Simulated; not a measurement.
# Alloy of Cu2O and Ag2O (12 of 32 Cu sites exchanged), 48 atoms

How does this alloy cell relax, and what gap do PBEsol and HSE06 give?

All numbers are computed with an electronic-structure code (PAW, plane waves).

## (1) The system as built

48 atoms (20 Cu, 12 Ag, 16 O); a = 8.813 Å, b = 8.813 Å, c = 8.813 Å, α = 90.00°, β = 90.00°, γ = 90.00°. All atoms were shaken off their sites by about 0.02 Å along each axis.

Steps to follow: (2) PBEsol cell relaxation at the single k point (¼, ¼, ¼), on 1 × NVIDIA H100 80GB HBM3 with 2 threads of AMD EPYC 7R13; (3) HSE06 single point at the single k point (¼, ¼, ¼), on 1 × NVIDIA H100 80GB HBM3 with 2 threads of AMD EPYC 7R13.

## (2) PBEsol relaxation of the cell and the positions

in.yaml

```yaml
crystal:
  lattice:
    - [8.813399, 0.000000, 0.000000]
    - [0.000000, 8.813399, 0.000000]
    - [0.000000, 0.000000, 8.813399]
  atoms:
    - { symbol: Cu, position: [0.128164, 0.126241, 0.124042] }
    - { symbol: Cu, position: [0.122548, 0.125858, 0.624824] }
    - { symbol: Cu, position: [0.126988, 0.625278, 0.120844] }
    - { symbol: Cu, position: [0.125610, 0.624703, 0.623306] }
    - { symbol: Cu, position: [0.629103, 0.626530, 0.123431] }
    - { symbol: Cu, position: [0.378677, 0.377425, 0.127034] }
    - { symbol: Cu, position: [0.376395, 0.872495, 0.125969] }
    - { symbol: Cu, position: [0.875521, 0.375730, 0.622683] }
    - { symbol: Cu, position: [0.871622, 0.872535, 0.628163] }
    - { symbol: Cu, position: [0.374405, 0.123461, 0.377660] }
    - { symbol: Cu, position: [0.372123, 0.624400, 0.377104] }
    - { symbol: Cu, position: [0.376725, 0.627855, 0.875063] }
    - { symbol: Cu, position: [0.878283, 0.125061, 0.376067] }
    - { symbol: Cu, position: [0.875465, 0.127825, 0.873977] }
    - { symbol: Cu, position: [0.876252, 0.627318, 0.373770] }
    - { symbol: Cu, position: [0.878160, 0.626051, 0.875866] }
    - { symbol: Cu, position: [0.123206, 0.375992, 0.378092] }
    - { symbol: Cu, position: [0.125311, 0.875776, 0.371733] }
    - { symbol: Cu, position: [0.622482, 0.378610, 0.377496] }
    - { symbol: Cu, position: [0.625789, 0.373608, 0.876746] }
    - { symbol: Ag, position: [0.627456, 0.126860, 0.129298] }
    - { symbol: Ag, position: [0.622661, 0.125705, 0.624683] }
    - { symbol: Ag, position: [0.627193, 0.627149, 0.625299] }
    - { symbol: Ag, position: [0.376720, 0.378155, 0.621471] }
    - { symbol: Ag, position: [0.372875, 0.873523, 0.622239] }
    - { symbol: Ag, position: [0.876733, 0.377750, 0.128278] }
    - { symbol: Ag, position: [0.877428, 0.877405, 0.124953] }
    - { symbol: Ag, position: [0.377391, 0.124191, 0.873307] }
    - { symbol: Ag, position: [0.130694, 0.380474, 0.879939] }
    - { symbol: Ag, position: [0.127464, 0.872795, 0.877629] }
    - { symbol: Ag, position: [0.625140, 0.873281, 0.378244] }
    - { symbol: Ag, position: [0.618766, 0.870194, 0.873357] }
    - { symbol: O, position: [0.998945, 0.002702, 0.000651] }
    - { symbol: O, position: [0.000624, 0.999948, 0.500191] }
    - { symbol: O, position: [0.002819, 0.498028, 0.002286] }
    - { symbol: O, position: [0.998806, 0.497417, 0.497153] }
    - { symbol: O, position: [0.501327, 0.996921, 0.000678] }
    - { symbol: O, position: [0.497630, 0.001201, 0.498585] }
    - { symbol: O, position: [0.501588, 0.496496, 0.000135] }
    - { symbol: O, position: [0.499925, 0.502289, 0.499000] }
    - { symbol: O, position: [0.255635, 0.250204, 0.245066] }
    - { symbol: O, position: [0.247537, 0.249456, 0.749868] }
    - { symbol: O, position: [0.251022, 0.753873, 0.248674] }
    - { symbol: O, position: [0.251886, 0.746993, 0.752175] }
    - { symbol: O, position: [0.754155, 0.247318, 0.250317] }
    - { symbol: O, position: [0.749483, 0.249707, 0.748165] }
    - { symbol: O, position: [0.752584, 0.747387, 0.250564] }
    - { symbol: O, position: [0.754261, 0.745846, 0.751483] }
  symmetry: { detect: false }
kpoints:
  mp_grid: { grid: [1, 1, 1], shift: [0.25, 0.25, 0.25] }
hamiltonian:
  xc: pbesol
scf:
  occupations: { method: fermi_dirac, width: 0.01 }
relax:
  f_tol: 0.03
  max_steps: 80
  escape_saddle: false
  adjacent_minimum: "off"
  cell: { fix: [shape] }
output:
  forces: true
  eigenvalues: true
  populations: true
```

Started as:

```console
dft run in.yaml --threads 2 --pin off --max-ram 19000MiB --runs-dir r --events-out ev --progress --plain --backend cuda --devices 0, --max-vram 18GiB
```

The program printed:

```text
Pseudopotentials: kind: paw
Functional definition: PBEsol
  exchange = pbesol_x
  correlation = pbesol_c
Crystal: 48 atoms, lattice volume = 684.590 Å³
Basis set: ecut = 420 eV, 13301 PW (Γ), exchange–correlation on 120×120×120 points (8 copies of the dense FFT grid, shifted against one another)
Bands: 423, of which v1, the nominal top of the filled ones, is band 352 counted from 1 (351 counted from 0)
Symmetry: 1 space group operations
k-points: 1
Non-local potential: Cu, projectors of the file, l = 0: 3, l = 1: 2, l = 2: 3, l = 3: 1
Non-local potential: Ag, projectors of the file, l = 0: 3, l = 1: 2, l = 2: 2, l = 3: 1
Non-local potential: O, projectors of the file, l = 0: 2, l = 1: 2, l = 2: 1
PAW form: soft (Blöchl's): semilocal exchange-correlation on the pseudo side does not see the compensation charge
PAW frozen core: Cu, regenerated for the run's functional, and the local potential with it (the file was generated under x = pbe(κ = 0.804, μ = 0.2195149727645171), c = pbe(β = 0.06672455060314922))
PAW frozen core: Ag, regenerated for the run's functional, and the local potential with it (the file was generated under x = pbe(κ = 0.804, μ = 0.2195149727645171), c = pbe(β = 0.06672455060314922))
PAW frozen core: O, regenerated for the run's functional, and the local potential with it (the file was generated under x = pbe(κ = 0.804, μ = 0.2195149727645171), c = pbe(β = 0.06672455060314922))
PAW one-centre angular grid: Cu, 590 points (default); XC on 64 Gauss nodes
PAW one-centre angular grid: Ag, 590 points (default); XC on 64 Gauss nodes
PAW one-centre angular grid: O, 110 points (default); XC on 64 Gauss nodes
Initial density: superposition of atomic densities (neutral atoms: chi_scale 0, normalization atom), corrected by the library's trained network
Initial wavefunctions: pseudopotential atomic-orbital guess
Functional: x = pbesol(κ = 0.804, μ = 0.12345679012345678), c = pbesol(β = 0.046)
SCF iter   1: F=—  HF=-230982.266137 eV  |F-HF|=—  |Δ(HF+E_count)|=         —  Δρ=1.97e-2  dr2=2.05e0  ethr=1.77e-3  ⟨swp⟩=6.0  Hψ=1286  notcnv=0  defer=57
preconditioner: auto → Resta (q_TF=auto, 2.741 Å⁻¹)  ε∞=10.1  [insulator: Δε(μ)=0.851 eV  Ē_g=9.955 eV  σ=0.010 eV  W_gap=1.00  n_scr=250 (ndim 8)  ℏωp=30.0 eV  f_vac=0.023  D(μ)=0.00/eV (n_scr^D=0)  ε∞_Penn≈10.1]
SCF iter   2: F=—  HF=-230981.931794 eV  |F-HF|=—  |Δ(HF+E_count)|=   3.34e-1  Δρ=1.08e-2  dr2=4.58e-1  ethr=2.91e-4  ⟨swp⟩=2.0  Hψ=704  notcnv=0  defer=64
SCF iter   3: F=—  HF=-230981.827260 eV  |F-HF|=—  |Δ(HF+E_count)|=   1.05e-1  Δρ=5.67e-3  dr2=1.65e-1  ethr=6.50e-5  ⟨swp⟩=3.0  Hψ=723  notcnv=0  defer=64
SCF iter   4: F=—  HF=-230981.811566 eV  |F-HF|=—  |Δ(HF+E_count)|=   1.57e-2  Δρ=2.23e-3  dr2=3.45e-2  ethr=2.35e-5  ⟨swp⟩=2.0  Hψ=473  notcnv=0  defer=64
SCF iter   5: F=—  HF=-230981.814625 eV  |F-HF|=—  |Δ(HF+E_count)|=   3.06e-3  Δρ=1.63e-3  dr2=1.30e-2  ethr=4.91e-6  ⟨swp⟩=2.0  Hψ=487  notcnv=0  defer=64
SCF iter   6: F=—  HF=-230981.790916 eV  |F-HF|=—  |Δ(HF+E_count)|=   2.37e-2  Δρ=5.78e-4  dr2=1.55e-3  ethr=1.85e-6  ⟨swp⟩=2.0  Hψ=829  notcnv=0  defer=64
SCF iter   7: F=—  HF=-230981.798209 eV  |F-HF|=—  |Δ(HF+E_count)|=   7.29e-3  Δρ=3.77e-4  dr2=7.14e-4  ethr=2.21e-7  ⟨swp⟩=2.0  Hψ=660  notcnv=0  defer=64
SCF iter   8: F=—  HF=-230981.790922 eV  |F-HF|=—  |Δ(HF+E_count)|=   7.29e-3  Δρ=2.32e-4  dr2=2.49e-4  ethr=1.01e-7  ⟨swp⟩=2.0  Hψ=715  notcnv=0  defer=64
SCF iter   9: F=—  HF=-230981.790895 eV  |F-HF|=—  |Δ(HF+E_count)|=   2.68e-5  Δρ=5.29e-5  dr2=1.82e-5  ethr=3.53e-8  ⟨swp⟩=2.0  Hψ=705  notcnv=0  defer=64
SCF iter  10: F=—  HF=-230981.799062 eV  |F-HF|=—  |Δ(HF+E_count)|=   8.17e-3  Δρ=7.03e-5  dr2=2.63e-5  ethr=2.58e-9  ⟨swp⟩=2.0  Hψ=711  notcnv=0  defer=64
SCF iter  11: F=—  HF=-230981.799065 eV  |F-HF|=—  |Δ(HF+E_count)|=   2.65e-6  Δρ=8.54e-5  dr2=3.48e-5  ethr=2.58e-9  ⟨swp⟩=2.0  Hψ=708  notcnv=0  defer=64
SCF iter  12: F=—  HF=-230981.799060 eV  |F-HF|=—  |Δ(HF+E_count)|=   4.73e-6  Δρ=2.03e-5  dr2=2.00e-6  ethr=2.58e-9  ⟨swp⟩=2.0  Hψ=705  notcnv=0  defer=64
SCF iter  13: F=—  HF=-230981.799060 eV  |F-HF|=—  |Δ(HF+E_count)|=   2.51e-7  Δρ=1.04e-5  dr2=5.90e-7  ethr=2.83e-10  ⟨swp⟩=2.0  Hψ=706  notcnv=0  defer=64
SCF iter  14: F=—  HF=-230981.799060 eV  |F-HF|=—  |Δ(HF+E_count)|=   2.82e-8  Δρ=4.96e-6  dr2=1.78e-7  ethr=8.37e-11  ⟨swp⟩=2.0  Hψ=697  notcnv=0  defer=64
SCF iter  15: F=—  HF=-230981.799060 eV  |F-HF|=—  |Δ(HF+E_count)|=   1.25e-8  Δρ=4.43e-6  dr2=1.03e-7  ethr=1.42e-11  ⟨swp⟩=8.0  Hψ=1653  notcnv=0
SCF iter  16: F=-230981.799060 eV  HF=-230981.799060 eV  |F-HF|=2.04e-8  |Δ(HF+E_count)|=   8.99e-8  Δρ=2.19e-6  dr2=2.63e-8  ethr=1.42e-11  ⟨swp⟩=3.0  Hψ=1122  notcnv=0
SCF 1 converged in 16 iterations: F = -230981.799060 eV  dr2 = 2.63e-8
relax step   1: F+E_penalty+E_count = -230981.79905995 eV  Δ(F+E_penalty+E_count) = +0.000e0 eV  max|allowed force component| = 4.239e0 eV/Å  Δτ_max = 0.0000 Å  P = +2.085 GPa  Ω = 684.590 Å³  fix = [alpha, beta, gamma, b/a, c/a]  reactions: b/a -0.012, c/a -0.045 GPa; alpha -1.362, beta +3.933, gamma -1.712 GPa/rad  (16 SCF iters, dr2 threshold 1.00e-7 eV, accepted)
[... from here on, the SCF cycles and remarks between the steps are left out ...]
relax step   2: F+E_penalty+E_count = -230985.46694722 eV  Δ(F+E_penalty+E_count) = -3.668e0 eV  max|allowed force component| = 2.330e0 eV/Å  Δτ_max = 0.1313 Å  P = -0.932 GPa  Ω = 691.660 Å³  energy of the carried Pulay correction = -1.614e-2 eV  fix = [alpha, beta, gamma, b/a, c/a]  reactions: b/a +0.188, c/a -0.048 GPa; alpha -0.631, beta +2.392, gamma -1.015 GPa/rad  (12 SCF iters, dr2 thresho [...]
relax step   3: F+E_penalty+E_count = -230987.42212386 eV  Δ(F+E_penalty+E_count) = -1.955e0 eV  max|allowed force component| = 3.451e-1 eV/Å  Δτ_max = 0.1887 Å  P = +0.734 GPa  Ω = 680.312 Å³  energy of the carried Pulay correction = +9.848e-3 eV  fix = [alpha, beta, gamma, b/a, c/a]  reactions: b/a +0.172, c/a -0.070 GPa; alpha +0.107, beta +0.832, gamma -0.115 GPa/rad  (12 SCF iters, dr2 thresh [...]
relax step   4: F+E_penalty+E_count = -230987.48239544 eV  Δ(F+E_penalty+E_count) = -6.027e-2 eV  max|allowed force component| = 4.775e-2 eV/Å  Δτ_max = 0.0948 Å  P = -0.336 GPa  Ω = 687.688 Å³  energy of the carried Pulay correction = -7.096e-3 eV  fix = [alpha, beta, gamma, b/a, c/a]  reactions: b/a +0.125, c/a -0.059 GPa; alpha +0.145, beta +0.615, gamma +0.063 GPa/rad  (11 SCF iters, dr2 thres [...]
relax step   5: F+E_penalty+E_count = -230987.50112738 eV  Δ(F+E_penalty+E_count) = -1.873e-2 eV  max|allowed force component| = 2.068e-2 eV/Å  Δτ_max = 0.0862 Å  P = +0.015 GPa  Ω = 685.184 Å³  energy of the carried Pulay correction = -1.363e-3 eV  fix = [alpha, beta, gamma, b/a, c/a]  reactions: b/a +0.099, c/a -0.040 GPa; alpha +0.145, beta +0.565, gamma +0.078 GPa/rad  (12 SCF iters, dr2 thres [...]
relax step   6: F+E_penalty+E_count = -230987.50950104 eV  Δ(F+E_penalty+E_count) = -8.374e-3 eV  max|allowed force component| = 6.292e-2 eV/Å  Δτ_max = 0.1060 Å  P = +0.033 GPa  Ω = 684.033 Å³  energy of the carried Pulay correction = +1.278e-3 eV  fix = [alpha, beta, gamma, b/a, c/a]  reactions: b/a +0.077, c/a -0.016 GPa; alpha +0.164, beta +0.519, gamma +0.035 GPa/rad  (19 SCF iters, accepted) [...]
relax step   7: F+E_penalty+E_count = -230987.51388622 eV  Δ(F+E_penalty+E_count) = -4.385e-3 eV  max|allowed force component| = 4.253e-2 eV/Å  Δτ_max = 0.0495 Å  P = +0.026 GPa  Ω = 683.312 Å³  energy of the carried Pulay correction = +2.935e-3 eV  fix = [alpha, beta, gamma, b/a, c/a]  reactions: b/a +0.071, c/a -0.007 GPa; alpha +0.149, beta +0.495, gamma +0.027 GPa/rad  (11 SCF iters, dr2 thres [...]
relax step   8: F+E_penalty+E_count = -230987.51722564 eV  Δ(F+E_penalty+E_count) = -3.339e-3 eV  max|allowed force component| = 4.272e-2 eV/Å  Δτ_max = 0.0442 Å  P = +0.039 GPa  Ω = 682.611 Å³  energy of the carried Pulay correction = +4.548e-3 eV  fix = [alpha, beta, gamma, b/a, c/a]  reactions: b/a +0.069, c/a -0.004 GPa; alpha +0.111, beta +0.477, gamma +0.055 GPa/rad  (11 SCF iters, dr2 thres [...]
relax step   9: F+E_penalty+E_count = -230987.51785409 eV  Δ(F+E_penalty+E_count) = -6.285e-4 eV  max|allowed force component| = 1.606e-2 eV/Å  Δτ_max = 0.0103 Å  P = +0.002 GPa  Ω = 682.850 Å³  energy of the carried Pulay correction = +3.997e-3 eV  fix = [alpha, beta, gamma, b/a, c/a]  reactions: b/a +0.071, c/a -0.005 GPa; alpha +0.111, beta +0.495, gamma +0.060 GPa/rad  (10 SCF iters, dr2 thres [...]
relax step  10: F+E_penalty+E_count = -230987.51164210 eV  Δ(F+E_penalty+E_count) = +6.212e-3 eV  max|allowed force component| = 1.600e-2 eV/Å  Δτ_max = 0.0000 Å  P = -0.020 GPa  Ω = 682.850 Å³  fix = [alpha, beta, gamma, b/a, c/a]  reactions: b/a +0.071, c/a -0.005 GPa; alpha +0.111, beta +0.501, gamma +0.061 GPa/rad  stress off target by 2.01e-2 GPa on what of the cell is left free  SCF on the b [...]
SCF converged after 9 iterations
Free energy (F): -230987.511642 eV
Harris-Foulkes:  -230987.511642 eV  (|F-HF|=1.16e-10)
Internal energy: -230987.511642 eV  (E = F + TS)
E sigma→0 (E₀):  -230987.511642 eV
Fermi energy:    11.571387 eV
--- Per-component energies (eV) ---
  E_band       = -12944.518435
  E_kinetic    = 15083.016198
  E_local      = -134841.585928  (includes V_loc(G=0)·N_el)
  E_nonlocal   = 9707.970334
  E_hartree    = 59126.126772
  E_xc         = -5095.549860
  E_vxc        = -6543.697037  (∫ρ·V_xc dr)
  E_paw        = -81043.394940  (= ΣΔE_a)
  E_vpaw       = -14602.521002  (= ΣTr[D̂ρ^β])
  E_aug_tail   = 0.046164  (compensation charges beyond the density's cutoff)
  E_ewald      = -93932.701901
  E_core_change = 8.561519  (= ΣΔE_core)
  E_smearing   = -0.000000  (= −TS)
  E_closure    = 0.000000  (closes the sum)
  Σ components = -230987.511642   (vs F -230987.511642, Δ=0.00e0)
--- Forces (eV/Å), atoms counted from 1 ---
  atom   1  Cu    -0.00556667     0.00134099    -0.00050017
  atom   2  Cu    -0.00224458     0.00020122    -0.00094862
  atom   3  Cu    -0.00057437    -0.00157983    -0.00065280
  atom   4  Cu     0.00234675    -0.00102871     0.00005545
  atom   5  Cu     0.00186562    -0.00037674     0.00145044
  atom   6  Cu     0.00162518     0.00022395     0.00173439
  atom   7  Cu     0.00004618     0.00156968    -0.00159633
  atom   8  Cu    -0.00305020     0.00386610     0.00216986
  atom   9  Cu     0.00112894     0.00090115     0.00731538
  atom  10  Cu    -0.00075280    -0.00273749     0.00372196
  atom  11  Cu     0.00222212     0.00294503    -0.00028273
  atom  12  Cu    -0.00126231     0.00123891     0.00030262
  atom  13  Cu     0.00073988     0.00246797     0.00078091
  atom  14  Cu    -0.00078128     0.00089581     0.00445554
  atom  15  Cu    -0.00047869     0.00043684    -0.00115009
  atom  16  Cu     0.00152170    -0.00055445    -0.00241540
  atom  17  Cu    -0.00284275     0.00075278    -0.00000612
  atom  18  Cu     0.00310054     0.00015452     0.00080389
  atom  19  Cu    -0.00032701    -0.00240561    -0.00175015
  atom  20  Cu     0.00261088    -0.00183032     0.00116939
  atom  21  Ag     0.00183753     0.00275358     0.00302533
  atom  22  Ag    -0.00057535    -0.00148200    -0.00061688
  atom  23  Ag     0.00003569     0.00083405     0.00243918
  atom  24  Ag     0.00098470     0.00061356    -0.00191345
  atom  25  Ag    -0.00348514    -0.00246037     0.00055552
  atom  26  Ag     0.00331943    -0.00124576     0.00223010
  atom  27  Ag    -0.00081605    -0.00215225     0.00010074
  atom  28  Ag    -0.00358816     0.00252422    -0.00510339
  atom  29  Ag     0.00009511    -0.00057463     0.00085907
  atom  30  Ag     0.00071787    -0.00031620     0.00243933
  atom  31  Ag     0.00125131     0.00036443    -0.00015572
  atom  32  Ag     0.00287112    -0.00109376    -0.00081016
  atom  33  O      0.00096553     0.00181293    -0.00353871
  atom  34  O     -0.00202225    -0.00714475    -0.00056860
  atom  35  O     -0.00861224     0.00148310     0.00154229
  atom  36  O     -0.00599985     0.00024902    -0.00131475
  atom  37  O     -0.00696353     0.00772272     0.00975294
  atom  38  O      0.00231719     0.00067063    -0.00339775
  atom  39  O      0.00145400     0.00094412    -0.00524266
  atom  40  O     -0.00410762    -0.00653452     0.01599840
  atom  41  O      0.00486408    -0.00394207    -0.00296872
  atom  42  O      0.00965669    -0.00269471     0.00625062
  atom  43  O      0.01112324    -0.00548035    -0.01161752
  atom  44  O      0.00066146     0.00184099    -0.00752937
  atom  45  O     -0.00757763     0.00720453    -0.00248616
  atom  46  O      0.00099624     0.00398116    -0.00262799
  atom  47  O      0.00358014    -0.00347928    -0.00387366
  atom  48  O     -0.00231040    -0.00088043    -0.00608569
  max |Σ_I F_I| component: 2.72e-7 eV/Å
--- Stress (GPa, compression-positive) ---
       -0.086373      -0.061495      -0.500955
       -0.061495       0.051033      -0.111265
       -0.500955      -0.111265      -0.024982
  P = ⅓ Tr σ = -0.0201 GPa (-0.201 kbar)
--- Band table (eV) ---
  k-point 0: bands = [... 340 lower levels ..., "10.6356", "10.6642", "10.7087", "10.7503", "10.7773", "10.7993", "10.8111", "10.8649", "10.8945", "10.9315", "10.9832", "11.1630", "11.9798", "12.7540", "12.8272", "12.8936", "13.0417", "13.1574", "13.1796", "13.5536", "13.6396", "13.7220", "13.8147", "13.8763", ... 59 higher levels ...]
--- Relaxed structure (9 steps of the walk, 9 accepted, 1 SCFs on fresh bases) ---
  F+E_penalty+E_count = -230987.51164210 eV   max|allowed force component| = 1.600e-2 eV/Å   (the final SCF, on the basis selected at the relaxed cell)
  cell:  # Å, volume = 682.8502 Å³
    - [8.805928497226637, 3.694015153285775e-111, 6.651195593007099e-112]
    - [3.694015153285775e-111, 8.805928497226637, -3.56871170224229e-112]
    - [6.651195593007099e-112, -3.56871170224229e-112, 8.805928497226637]
  atoms:
    - { symbol: Cu, position: [0.12685266800771255, 0.15705136905586908, 0.11884312217186212] }
    - { symbol: Cu, position: [0.099541353490712, 0.08682285396252663, 0.6110840811059753] }
[... 46 atoms left out; the next input holds them all, rounded ...]
--- Löwdin populations: 48 sites ---
  site symbol       q [e]
     0     Cu     18.4220
     1     Cu     18.4229
     2     Cu     18.4218
     3     Cu     18.4277
     4     Cu     18.4277
     5     Cu     18.4365
     6     Cu     18.4296
     7     Cu     18.4288
     8     Cu     18.4272
     9     Cu     18.4391
    10     Cu     18.4391
    11     Cu     18.4300
    12     Cu     18.4308
    13     Cu     18.4218
    14     Cu     18.4342
    15     Cu     18.4210
    16     Cu     18.4373
    17     Cu     18.4423
    18     Cu     18.4236
    19     Cu     18.4267
    20     Ag     18.4801
    21     Ag     18.4878
    22     Ag     18.4851
    23     Ag     18.4823
    24     Ag     18.4932
    25     Ag     18.4941
    26     Ag     18.4965
    27     Ag     18.4755
    28     Ag     18.4902
    29     Ag     18.5044
    30     Ag     18.4910
    31     Ag     18.4866
    32      O      6.9121
    33      O      6.9138
    34      O      6.9116
    35      O      6.9166
    36      O      6.8973
    37      O      6.9000
    38      O      6.9172
    39      O      6.9077
    40      O      6.9170
    41      O      6.9029
    42      O      6.9140
    43      O      6.9103
    44      O      6.9093
    45      O      6.9140
    46      O      6.9091
    47      O      6.9055
  spilling = 0.004240 (of n_electrons = 704.000000)
```

Wall time 53 s (1 × NVIDIA H100 80GB HBM3 with 2 threads of AMD EPYC 7R13, shared host); peak host memory 1.3 GiB.

The walk (solves on a freshly chosen basis count as rows, and their energies jump a little):

| accepted step | energy change (eV) | largest force component (eV/Å) | SCF cycles | pressure (GPa) |
| --- | --- | --- | --- | --- |
| 1 | 0.000 | 4.239 | 16 | 2.09 |
| 2 | -3.668 | 2.330 | 12 | -0.93 |
| 3 | -5.623 | 0.345 | 12 | 0.73 |
| 4 | -5.683 | 0.048 | 11 | -0.34 |
| 5 | -5.702 | 0.021 | 12 | 0.01 |
| 6 | -5.710 | 0.063 | 19 | 0.03 |
| 7 | -5.715 | 0.043 | 11 | 0.03 |
| 8 | -5.718 | 0.043 | 11 | 0.04 |
| 9 | -5.719 | 0.016 | 10 | 0.00 |
| 10 | -5.713 | 0.016 | 9 | -0.02 |

Largest shifts, less the median shift:

| atom | shift (Å) | dx | dy | dz |
| --- | --- | --- | --- | --- |
| O42 | 0.558 | -0.350 | -0.215 | -0.377 |
| Cu2 | 0.444 | -0.226 | -0.352 | -0.148 |
| O45 | 0.418 | 0.107 | 0.013 | 0.404 |
| O34 | 0.414 | -0.202 | -0.359 | -0.043 |
| O40 | 0.408 | -0.106 | 0.027 | -0.393 |
| Ag24 | 0.404 | -0.214 | -0.125 | -0.319 |
| O35 | 0.383 | 0.183 | 0.317 | 0.112 |
| O44 | 0.352 | -0.003 | -0.344 | -0.078 |

|  | before | after | change |
| --- | --- | --- | --- |
| a (Å) | 8.813 | 8.806 | -0.08 % |
| b (Å) | 8.813 | 8.806 | -0.08 % |
| c (Å) | 8.813 | 8.806 | -0.08 % |
| volume (Å³/atom) | 14.262 | 14.226 | -0.25 % |

Bond lengths by pair after relaxation (within a distance cut, which drops stretched bonds):

| pair | count | mean (Å) | spread (Å) | least | most |
| --- | --- | --- | --- | --- | --- |
| Ag–O | 24 | 2.084 | 0.028 | 2.036 | 2.148 |
| Cu–O | 40 | 1.820 | 0.015 | 1.794 | 1.844 |

Spacing of the frontier levels at the single k point (¼, ¼, ¼): 0.82 eV (11.163 to 11.980 eV).

[end of part 1 of 2]
